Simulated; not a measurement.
# C2H10BN: the cost of one run

Program: an electronic-structure code, Gaussian basis. Level of theory: the settings change from run to run. These are calculated values, not measurements.

### 1 The molecule

The geometry comes from an earlier relaxation with PBE0-D4 in a triple-zeta def2 set; it is a stationary point, not always the lowest conformer.

SMILES `[BH3-][NH+](C)C`, 14 atoms, charge 0, spin multiplicity 1.

Atoms are counted from 1 here; the program's logs count them from 0.

Bond lengths: B1–N2 1.624 Å, B1–H5 1.214 Å, B1–H6 1.216 Å, B1–H7 1.214 Å, N2–C3 1.468 Å, N2–C4 1.468 Å, N2–H8 1.016 Å, C3–H9 1.088 Å, C3–H10 1.090 Å, C3–H11 1.093 Å, C4–H12 1.090 Å, C4–H13 1.093 Å, C4–H14 1.088 Å. Angles: N2–B1–H5 105.7°, N2–B1–H6 105.3°, N2–B1–H7 105.7°, H5–B1–H6 113.1°, H5–B1–H7 113.0°, H6–B1–H7 113.1°, B1–N2–C3 111.7°, B1–N2–C4 111.7°, B1–N2–H8 105.6°, C3–N2–C4 111.4°, C3–N2–H8 108.1°, C4–N2–H8 108.0°, N2–C3–H9 108.8°, N2–C3–H10 108.0°, N2–C3–H11 111.2°, H9–C3–H10 108.6°, H9–C3–H11 110.4°, H10–C3–H11 109.8° and more.

### 2 B2PLYP/cc-pVTZ

Set apart from the defaults: atoms shaken by 0.15 Å.

Input file in.yaml:

```yaml
crystal:
  periodic: [false, false, false]
  atoms:
    - {symbol: B, position_ang: [-0.856766, 0.447868, -1.131657]}
    - {symbol: N, position_ang: [0.149837, -0.023649, -0.184935]}
    - {symbol: C, position_ang: [0.605375, 0.932175, 0.838082]}
    - {symbol: C, position_ang: [0.030408, -1.397314, 0.561716]}
    - {symbol: H, position_ang: [-1.044829, -0.369032, -2.180467]}
    - {symbol: H, position_ang: [-1.821769, 0.372078, -0.421061]}
    - {symbol: H, position_ang: [-0.326487, 1.417401, -1.747032]}
    - {symbol: H, position_ang: [1.220374, 0.077418, -0.658737]}
    - {symbol: H, position_ang: [0.888170, 1.903687, 0.572245]}
    - {symbol: H, position_ang: [-0.351100, 1.068486, 1.567424]}
    - {symbol: H, position_ang: [1.308323, 0.781112, 1.434507]}
    - {symbol: H, position_ang: [-0.529483, -1.349349, 1.201185]}
    - {symbol: H, position_ang: [1.135535, -1.608578, 1.023506]}
    - {symbol: H, position_ang: [0.199094, -1.994470, -0.372002]}
basis:
  gaussian: {orbitals: cc-pVTZ}
hamiltonian: {xc: {name: B2PLYP}}
output: {forces: true}
```

Started as:

```
$ dft run in.yaml --threads 4 --pin off --events-out ev --progress --plain --max-ram 10444MiB
```

What time and memory should one allow on 4 threads of Arm Neoverse V1, shared host?

About 15 s, with a peak of 0.87 GiB.
